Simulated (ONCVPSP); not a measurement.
# An ONCV potential for thallium, from input to tests

Task: generate the file, and judge it by its errors in other configurations, its logarithmic derivatives, its ghosts and its cutoff.

Method: ONCVPSP 4.0.1, PBE, scalar-relativistic.

1 further run of the same task is left out (it didn't finish).

## Step 1: Starting point

The settings as typed:

```json
{"element": "thallium (Tl, Z = 81)", "type": "optimised norm-conserving Vanderbilt (ONCV)", "frozen core": "[Kr] 4d10 4f14", "valence charge": "21", "reference configuration": "5s2 5p6 5d10 6s2 6p0.5 (charge +0.5)", "partial waves": "5s+6s: rc 1.55 bohr, ncon 3, nbas 7, qcut 8.6 1/bohr, 3 projectors, debl 1.8 Ha; 5p+6p: rc 1.70 bohr, ncon 5, nbas 10, qcut 10.1 1/bohr, 2 projectors; 5d: rc 2.05 bohr, ncon 4, nbas 8, qcut 8.4 1/bohr, 2 projectors, debl 1.3 Ha; f scattering state at 0.12 Ha: rc 1.62 bohr, ncon 4, nbas 9, qcut 7.5 1/bohr, 1 projector", "local potential": "polynomial inside 0.95 bohr (lpopt 5, dvloc0 -1 Ha)", "core correction": "Teter function fitted to the true core (icmod 2), fcfact 0.7"}
```

An earlier all-electron run gives the scale for the radii.

All-electron outer shells of the reference configuration (PBE, scalar-relativistic, ld1.x):

```csv
shell,level (eV),outermost node (bohr),outermost maximum (bohr)
4d,-378.43,0.19,0.39
5s,-134.41,0.46,0.80
4f,-117.43,–,0.36
5p,-79.51,0.50,0.91
5d,-18.89,0.53,1.11
6s,-12.74,1.04,2.05
6p,-5.11,1.23,2.80
```

## Step 2: Generating the potential

Tl.dat

```
# ATOM AND REFERENCE CONFIGURATION
# atsym  z   nc   nv     iexc    psfile
  Tl 81.00   10    5        4      upf
#
#   n    l    f
    1    0    2.00
    2    0    2.00
    2    1    6.00
    3    0    2.00
    3    1    6.00
    3    2   10.00
    4    0    2.00
    4    1    6.00
    4    2   10.00
    4    3   14.00
    5    0    2.00
    5    1    6.00
    5    2   10.00
    6    0    2.00
    6    1    0.50
#
# PSEUDOPOTENTIAL AND OPTIMIZATION
# lmax
    3
#
#   l,   rc,      ep,       ncon, nbas, qcut
    0    1.55    0.00    3    7    8.60
    1    1.70    0.00    5   10   10.10
    2    2.05    0.00    4    8    8.40
    3    1.62    0.12    4    9    7.50
#
# LOCAL POTENTIAL
# lloc, lpopt,  rc(5),   dvloc0
    4    5    0.95   -1.00
#
# VANDERBILT-KLEINMAN-BYLANDER PROJECTORs
# l, nproj, debl
    0    3    1.80
    1    2    3.50
    2    2    1.30
    3    1    2.70
#
# MODEL CORE CHARGE
# icmod, fcfact, rcfact
    2    0.70    0.80
#
# LOG DERIVATIVE ANALYSIS
# epsh1, epsh2, depsh
   -6.00    5.00    0.04
#
# OUTPUT GRID
# rlmax, drl
    6.00    0.01
#
# TEST CONFIGURATIONS
# ncnf
    4
# nvcnf
#   n    l    f
    5
    5    0    2.00
    5    1    6.00
    5    2   10.00
    6    0    2.00
    6    1    1.00
#
    5
    5    0    2.00
    5    1    6.00
    5    2   10.00
    6    0    2.00
    6    1    0.00
#
    5
    5    0    2.00
    5    1    6.00
    5    2   10.00
    6    0    1.00
    6    1    0.00
#
    5
    5    0    2.00
    5    1    6.00
    5    2    9.00
    6    0    0.00
    6    1    0.00
#
```

Launch:

```sh
$ oncvpsp.x < Tl.dat > Tl.out
```

Output in Tl.out (without the consistency checks and plot data):

```text
ONCVPSP  (Optimized Norm-Conservinng Vanderbilt PSeudopotential)
scalar-relativistic version 4.0.1

#   n    l    f        energy (Ha)
    1    0    2.00    -3.1472923E+03
    2    0    2.00    -5.6046351E+02
    2    1    6.00    -4.8196295E+02
    3    0    2.00    -1.3387349E+02
    3    1    6.00    -1.1128553E+02
    3    2   10.00    -8.7913623E+01
    4    0    2.00    -2.9977384E+01
    4    1    6.00    -2.2575168E+01
    4    2   10.00    -1.3906985E+01
    4    3   14.00    -4.3155054E+00
    5    0    2.00    -4.9394387E+00
    5    1    6.00    -2.9219499E+00
    5    2   10.00    -6.9432278E-01
    6    0    2.00    -4.6836773E-01
    6    1    0.50    -1.8794402E-01

Reference configufation results
  iterations    25
  all-electron total energy (Ha)   -2.02458772D+04

Begin loop to  construct optimized pseudo wave functions
and semi-local pseudopoentials for all angular momenta

   Wellstate for l =  0  n =  7
     eigenvalue =   1.3316
     asymptotic potential =   1.8316
     half-point radius =  2.9466

Calculating optimized projector #   1

 for l=   0

    Fraction of norm inside rc  0.979173
    Optimizing pswf for qcut=   8.59 a_B^-1,  ecut=  36.93 Ha
    Residual kinetic energy error=  9.67D-07 Ha

    Energy error per electron        Cutoff
         Ha          eV             Ha
         0.01000     0.27211       18.82
         0.00100     0.02721       24.89
         0.00010     0.00272       29.44
         0.00001     0.00027       33.12

Calculating optimized projector #   2

 for l=   0

    Fraction of norm inside rc  0.118808
    Optimizing pswf for qcut=   8.59 a_B^-1,  ecut=  36.93 Ha
    Residual kinetic energy error=  1.25D-06 Ha

    Energy error per electron        Cutoff
         Ha          eV             Ha
         0.01000     0.27211       16.87
         0.00100     0.02721       24.44
         0.00010     0.00272       29.64
         0.00001     0.00027       33.61

Calculating optimized projector #   3

 for l=   0

    Fraction of norm inside rc  0.111417
    Optimizing pswf for qcut=   8.59 a_B^-1,  ecut=  36.93 Ha
    Residual kinetic energy error=  2.88D-06 Ha

    Energy error per electron        Cutoff
         Ha          eV             Ha
         0.01000     0.27211       18.75
         0.00100     0.02721       26.04
         0.00010     0.00272       31.16
         0.00001     0.00027       34.94

Calculating optimized projector #   1

 for l=   1

    Fraction of norm inside rc  0.962507
    Optimizing pswf for qcut=  10.10 a_B^-1,  ecut=  50.98 Ha
    Residual kinetic energy error=  1.06D-07 Ha

    Energy error per electron        Cutoff
         Ha          eV             Ha
         0.01000     0.27211       14.91
         0.00100     0.02721       31.04
         0.00010     0.00272       37.84
         0.00001     0.00027       42.97

Calculating optimized projector #   2

 for l=   1

    Fraction of norm inside rc  0.046520
    Optimizing pswf for qcut=  10.10 a_B^-1,  ecut=  50.98 Ha
    Residual kinetic energy error=  3.74D-08 Ha

    Energy error per electron        Cutoff
         Ha          eV             Ha
         0.01000     0.27211        9.97
         0.00100     0.02721       22.29
         0.00010     0.00272       33.42
         0.00001     0.00027       40.34

   Wellstate for l =  2  n =  6
     eigenvalue =   0.6057
     asymptotic potential =   1.1057
     half-point radius =  3.4127

Calculating optimized projector #   1

 for l=   2

    Fraction of norm inside rc  0.883977
    Optimizing pswf for qcut=   8.40 a_B^-1,  ecut=  35.27 Ha
    Residual kinetic energy error=  2.74D-08 Ha

    Energy error per electron        Cutoff
         Ha          eV             Ha
         0.01000     0.27211       17.85
         0.00100     0.02721       22.31
         0.00010     0.00272       26.18
         0.00001     0.00027       29.18

Calculating optimized projector #   2

 for l=   2

    Fraction of norm inside rc  0.143253
    Optimizing pswf for qcut=   8.40 a_B^-1,  ecut=  35.27 Ha
    Residual kinetic energy error=  2.82D-08 Ha

    Energy error per electron        Cutoff
         Ha          eV             Ha
         0.01000     0.27211       16.23
         0.00100     0.02721       21.26
         0.00010     0.00272       25.61
         0.00001     0.00027       28.98

   Wellstate for l =  3  n =  5
     eigenvalue =   0.1200
     asymptotic potential =   0.6200
     half-point radius = 13.6195

Calculating optimized projector #   1

 for l=   3

    Fraction of norm inside rc  0.000873
    Optimizing pswf for qcut=   7.49 a_B^-1,  ecut=  28.07 Ha
    Residual kinetic energy error=  3.06D-07 Ha

    Energy error per electron        Cutoff
         Ha          eV             Ha
         0.01000     0.27211        0.85
         0.00100     0.02721        4.27
         0.00010     0.00272       11.92
         0.00001     0.00027       19.30

Construct Vanderbilt / Kleinmman-Bylander projectors

B matrix Hermiticity error, ll=   0
   1   2    9.9252E-04
   1   3   -1.2943E-03
   2   3    1.4932E-04

  Orthonormal projector coefficients  2.5715E+01  6.0755E+00  6.3678E-01

B matrix Hermiticity error, ll=   1
   1   2    3.4076E-04

  Orthonormal projector coefficients  1.5924E+01  2.1308E+00

B matrix Hermiticity error, ll=   2
   1   2    1.9365E-04

  Orthonormal projector coefficients  1.3512E+01  2.2684E+00

Model core correction analysis
  based on d2Exc/dn_idn_j

d2excae - all-electron derivatives

   -3.088894D-02   -2.649192D-02   -1.477210D-02   -1.979479D-03
   -9.909830D-04
   -2.649198D-02   -2.576503D-02   -1.769316D-02   -2.708873D-03
   -1.021922D-03
   -1.477218D-02   -1.769321D-02   -1.860049D-02   -9.218162D-03
   -3.980992D-03
   -1.979431D-03   -2.708680D-03   -9.217454D-03   -2.483756D-02
   -2.028892D-02
   -9.909838D-04   -1.021836D-03   -3.980168D-03   -2.028873D-02
   -2.819301D-02

d2excps - pseudofunction derivatives with no core correction

   -5.290744D-02   -3.490426D-02   -1.699768D-02   -4.415558D-03
   -1.553743D-03
   -3.490586D-02   -3.151625D-02   -1.978440D-02   -3.557012D-03
   -1.382291D-03
   -1.699792D-02   -1.978454D-02   -1.963154D-02   -9.452951D-03
   -4.105200D-03
   -4.417024D-03   -3.556854D-03   -9.452241D-03   -2.509600D-02
   -2.034453D-02
   -1.553887D-03   -1.382225D-03   -4.104375D-03   -2.034434D-02
   -2.821694D-02

rms 2nd derivative error    5.267226E-03

amplitude prefactor, scale prefactor
   17.6019    1.0994

d2excps - pseudofunction derivatives with core correction

   -2.576006D-02   -2.376762D-02   -1.415311D-02   -1.664646D-03
   -8.532704D-04
   -2.376758D-02   -2.520676D-02   -1.812582D-02   -2.509239D-03
   -9.783428D-04
   -1.415314D-02   -1.812586D-02   -1.935860D-02   -9.178346D-03
   -3.980838D-03
   -1.664587D-03   -2.509042D-03   -9.177636D-03   -2.481224D-02
   -2.027975D-02
   -8.532641D-04   -9.782564D-04   -3.980013D-03   -2.027956D-02
   -2.819275D-02

rms 2nd derivative error    1.319096E-03

Pseudoatom total energy -174.405587

Diagnostic tests using Vanderbilt-Kleinman-Bylander pseudopotentials
  1 or more projectors used as specified by nproj input data

   l    rcore       rmatch      e in        delta e   norm test  slope test

   0   1.5548443   1.6020527  -4.9394387   0.0000082   1.0003591   1.0003292
   0   1.5548443   1.6020527  -0.4683677   0.0000102   1.0000653   1.0000319
   0   1.5548443   1.6020527   1.3316323   0.0000752   1.0003489   1.0003489

   1   1.7008132   1.7524536  -2.9219499   0.0000036   1.0002432   1.0002364
   1   1.7008132   1.7524536  -0.1879440   0.0000048   1.0000489   1.0000386

   2   2.0596432   2.1221784  -0.6943228   0.0000052   1.0001201   1.0001354
   2   2.0596432   2.1221784   0.6056772   0.0000253   1.0002718   1.0002718

   3   1.6213350   1.6705623   0.1200000   0.0000281   1.0000040   1.0000040

 Testing for bound ghosts
   n   l    E NL Schr. Eq   E Basis Diag.   E Cutoff

   1   0       -4.939431       -4.939431    109.84
   2   0       -0.468357       -0.442149    109.84

   2   1       -2.921946       -2.921946    173.74
   3   1       -0.187939       -0.118908    173.74

   3   2       -0.694318       -0.694280     81.50

 Testing for highly-localized positive-energy ghosts
       l    <radius>/rc     E Basis Diag.   E Cutoff

       0        0.188878        6.620645    109.84  WARNING - GHOST(+)

       1        0.975204       10.807499    173.74  WARNING - GHOST(+)

Test configuration 0

   n   l     f        eae           eps        diff
   1   0  2.0000-3147.29229679
   2   0  2.0000 -560.46350720
   2   1  6.0000 -481.96294521
   3   0  2.0000 -133.87348781
   3   1  6.0000 -111.28553127
   3   2 10.0000  -87.91362332
   4   0  2.0000  -29.97738399
   4   1  6.0000  -22.57516819
   4   2 10.0000  -13.90698472
   4   3 14.0000   -4.31550535
   5   0  2.0000   -4.93943874   -4.93943058    8.16D-06
   5   1  6.0000   -2.92194989   -2.92194634    3.55D-06
   5   2 10.0000   -0.69432278   -0.69431758    5.20D-06
   6   0  2.0000   -0.46836773   -0.46835749    1.02D-05
   6   1  0.5000   -0.18794402   -0.18793922    4.79D-06

    Total energies and differences
      AE_ref= -2.02458772D+04  AE_tst= -2.02458772D+04  dif=  0.00D+00
      PS_ref= -1.74405587D+02  PS_tst= -1.74405587D+02  dif=  1.42D-11
      PSP excitation error= -1.42D-11

Test configuration 1

   n   l     f        eae           eps        diff
   1   0  2.0000-3147.16675197
   2   0  2.0000 -560.33830978
   2   1  6.0000 -481.83771902
   3   0  2.0000 -133.74832276
   3   1  6.0000 -111.16036230
   3   2 10.0000  -87.78847694
   4   0  2.0000  -29.85220981
   4   1  6.0000  -22.44999218
   4   2 10.0000  -13.78181525
   4   3 14.0000   -4.19033711
   5   0  2.0000   -4.81419271   -4.81413756    5.51D-05
   5   1  6.0000   -2.79651690   -2.79648547    3.14D-05
   5   2 10.0000   -0.56909593   -0.56908272    1.32D-05
   6   0  2.0000   -0.35081799   -0.35081095    7.04D-06
   6   1  1.0000   -0.08711200   -0.08710930    2.70D-06

    Total energies and differences
      AE_ref= -2.02458772D+04  AE_tst= -2.02459454D+04  dif= -6.81D-02
      PS_ref= -1.74405587D+02  PS_tst= -1.74473727D+02  dif= -6.81D-02
      PSP excitation error=  3.12D-05

Test configuration 2

   n   l     f        eae           eps        diff
   1   0  2.0000-3147.43528570
   2   0  2.0000 -560.60588505
   2   1  6.0000 -482.10536992
   3   0  2.0000 -134.01579520
   3   1  6.0000 -111.42784467
   3   2 10.0000  -88.05590087
   4   0  2.0000  -30.11968699
   4   1  6.0000  -22.71747031
   4   2 10.0000  -14.04927118
   4   3 14.0000   -4.45778222
   5   0  2.0000   -5.08175107   -5.08187748   -1.26D-04
   5   1  6.0000   -3.06448956   -3.06454765   -5.81D-05
   5   2 10.0000   -0.83623368   -0.83623800   -4.33D-06
   6   0  2.0000   -0.59935124   -0.59934080    1.04D-05

    Total energies and differences
      AE_ref= -2.02458772D+04  AE_tst= -2.02457555D+04  dif=  1.22D-01
      PS_ref= -1.74405587D+02  PS_tst= -1.74283753D+02  dif=  1.22D-01
      PSP excitation error= -5.59D-05

Test configuration 3

   n   l     f        eae           eps        diff
   1   0  2.0000-3147.82865530
   2   0  2.0000 -560.99584241
   2   1  6.0000 -482.49539932
   3   0  2.0000 -134.40598825
   3   1  6.0000 -111.81804434
   3   2 10.0000  -88.44588279
   4   0  2.0000  -30.51004359
   4   1  6.0000  -23.10776652
   4   2 10.0000  -14.43941547
   4   3 14.0000   -4.84785571
   5   0  2.0000   -5.47169460   -5.47431815   -2.62D-03
   5   1  6.0000   -3.45463327   -3.45543953   -8.06D-04
   5   2 10.0000   -1.21852848   -1.21849810    3.04D-05
   6   0  1.0000   -0.93243611   -0.93266139   -2.25D-04

    Total energies and differences
      AE_ref= -2.02458772D+04  AE_tst= -2.02449918D+04  dif=  8.85D-01
      PS_ref= -1.74405587D+02  PS_tst= -1.73519732D+02  dif=  8.86D-01
      PSP excitation error= -4.23D-04

Test configuration 4

   n   l     f        eae           eps        diff
   1   0  2.0000-3148.88890404
   2   0  2.0000 -562.05383327
   2   1  6.0000 -483.55355100
   3   0  2.0000 -135.45994480
   3   1  6.0000 -112.87197348
   3   2 10.0000  -89.50030509
   4   0  2.0000  -31.56060413
   4   1  6.0000  -24.15789412
   4   2 10.0000  -15.48906489
   4   3 14.0000   -5.89628502
   5   0  2.0000   -6.50381315   -6.50988030   -6.07D-03
   5   1  6.0000   -4.47365042   -4.47567211   -2.02D-03
   5   2  9.0000   -2.18481842   -2.18450833    3.10D-04

    Total energies and differences
      AE_ref= -2.02458772D+04  AE_tst= -2.02419810D+04  dif=  3.90D+00
      PS_ref= -1.74405587D+02  PS_tst= -1.70507582D+02  dif=  3.90D+00
      PSP excitation error= -1.73D-03
```

Wall time 8.5 s (1 thread, shared host).

Partial waves on a coarse radial grid (AE all-electron, PS pseudo):

```csv
r (bohr),5d AE,5d PS
0.103,0.3168,0.0037
0.205,-0.1022,0.0281
0.308,-0.4533,0.0884
0.410,-0.3757,0.1882
0.513,-0.0726,0.3230
0.615,0.2624,0.4755
0.718,0.5459,0.6293
0.820,0.7463,0.7625
0.923,0.8711,0.8639
1.025,0.9318,0.9247
1.128,0.9462,0.9463
1.230,0.9282,0.9341
1.332,0.8897,0.8975
1.435,0.8382,0.8448
1.538,0.7802,0.7843
1.640,0.7203,0.7222
1.743,0.6600,0.6606
1.845,0.6023,0.6023
1.948,0.5469,0.5468
2.050,0.4956,0.4955
2.153,0.4475,0.4475
2.255,0.4037,0.4037
2.358,0.3633,0.3632
2.460,0.3268,0.3267
2.562,0.2936,0.2936
2.665,0.2633,0.2632
```

Densities times 4π (e/bohr³); a dash where the program caps the true core:

```csv
r (bohr),pseudo valence,true core,model core
0.103,8.033,–,417
0.308,13.19,–,278.6
0.513,21.03,225.7,120.3
0.718,24.59,32.29,30.71
0.923,20.42,4.741,3.699
1.128,12.95,0.7971,0.08223
1.332,7.084,0.1517,0.008581
1.538,3.734,0.03086,0.001393
1.743,2.053,0.00669,0.0003489
1.948,1.193,0.001513,9.297e-05
2.153,0.7247,0.0003533,3.382e-05
2.358,0.4553,8.464e-05,1.161e-05
2.562,0.2939,2.083e-05,0
```

## Step 3: The configuration tests of the same run

Excitation and ionisation energies from 5s2 5p6 5d10 6s2 6p0.5, with the error of the potential.

| valence configuration | charge | ΔE all-electron (eV) | error AE − PS (meV) |
| --- | --- | --- | --- |
| 5s2 5p6 5d10 6s2 6p1 | 0 | -1.853 | +0.8 |
| 5s2 5p6 5d10 6s2 6p0 | +1 | 3.314 | -1.5 |
| 5s2 5p6 5d10 6s1 6p0 | +2 | 24.094 | -12 |
| 5s2 5p6 5d9 6s0 6p0 | +4 | 106.023 | -47 |

## Step 4: Logarithmic derivatives

Taken from the files of the generation run. The phase is arctan(r·R′/R) of the radial function R, unwrapped, with energies in Ha. A pole is an energy at which the radial function vanishes at the test radius. The pseudo phase is shifted by a multiple of π to meet the all-electron one at the reference energy. Levels narrower than the energy grid can be missing from the poles. The last column is the largest difference on the grid between −0.5 and +0.5 Ha.

| channel | radius (bohr) | reference (Ha) | poles AE | poles PS | window around the reference with phases within 0.05 rad (Ha) | largest difference near zero (rad) |
| --- | --- | --- | --- | --- | --- | --- |
| s | 1.57 | -0.47 | -4.66 | -4.66 | the whole range | 0.000 |
| p | 1.72 | -0.19 | -2.60 | -2.60 | the whole range | 0.000 |
| d | 2.08 | -0.69 | -0.34, 5.00 | -0.34 | the whole range | 0.000 |
| f | 1.64 | 0.12 | -4.29, 3.94 | 3.67 | -4.2 to 4.4 | 0.001 |

Phases (rad) along the scan:

```csv
E (Ha),f AE,f PS,d AE,d PS
-5.96,1.367,-1.773,1.404,1.404
-5.40,1.354,-1.784,1.393,1.393
-4.84,1.336,-1.797,1.380,1.380
-4.28,-1.710,-1.812,1.363,1.363
-3.72,-1.822,-1.831,1.342,1.342
-3.16,-1.849,-1.854,1.312,1.312
-2.60,-1.880,-1.883,1.267,1.267
-2.04,-1.921,-1.923,1.184,1.184
-1.48,-1.977,-1.979,0.954,0.954
-0.92,-2.064,-2.065,-0.636,-0.636
-0.36,-2.212,-2.213,-1.560,-1.560
0.20,-2.510,-2.510,-1.776,-1.776
0.76,-3.142,-3.147,-1.992,-1.992
1.32,-3.892,-3.908,-2.505,-2.505
1.88,-4.289,-4.307,-3.732,-3.732
2.44,-4.481,-4.500,-4.302,-4.302
3.00,-4.592,-4.615,-4.493,-4.492
3.56,-4.669,-4.698,-4.587,-4.586
4.12,-4.731,-4.771,-4.646,-4.646
4.68,-4.789,-4.849,-4.691,-4.690
```

## Step 5: Convergence and ghost test

From the same output: the cutoffs (Ha) at which the residual kinetic energy of the hardest occupied pseudo-wave falls to 1 and 0.1 mHa per electron are 31 Ha and 38 Ha.

The program's own ghost test: no bound ghost flagged; GHOST(+) flagged for s at 180.2 eV, p at 294.1 eV.

Cutoff (Ha) at which the first wave of each channel reaches a given error (Ha per electron):

```csv
error,s,p,d,f
1.0e-02,18.8,14.9,17.8,0.8
3.2e-03,22.2,26.4,20.2,1.8
1.0e-03,24.9,31.0,22.3,4.3
3.2e-04,27.3,34.7,24.4,7.9
1.0e-04,29.4,37.8,26.2,11.9
3.2e-05,31.3,40.8,27.9,15.7
1.0e-05,33.1,43.0,29.2,19.3
```

## Step 6: What came out

| quantity | value |
| --- | --- |
| cutoffs for 1 and 0.1 mHa per electron, occupied waves | 31 Ha and 38 Ha |
| bound ghosts | none found |
| GHOST(+) flags | s at 180 eV, p at 294 eV |
| largest test error (AE − PS) | -47 meV, for 5s2 5p6 5d9 6s0 6p0 |
| largest phase difference near zero energy, channels read | 0.001 rad |
| rms error of d²Exc/dn², without and with the model core | 5.27 and 1.32 mHa |

In words: By total energies transferability is fair: the largest error is 47 meV on 106.0 eV, for 5s2 5p6 5d9 6s0 6p0. That test lies far up in energy; among those under 40 eV, nearer to bonding, the largest error is 12 meV. It counts as of middling hardness, with 31 Ha needed at the looser tolerance. At the looser tolerance the 5p wave is the slowest; 5s needs 25 Ha. The program's ghost test flags no bound state. Near zero energy the phases of the channels with partial waves agree within 0.001 rad. The program also flags highly localised states, GHOST(+) (s, p). All of this concerns the isolated atom, not yet a solid.
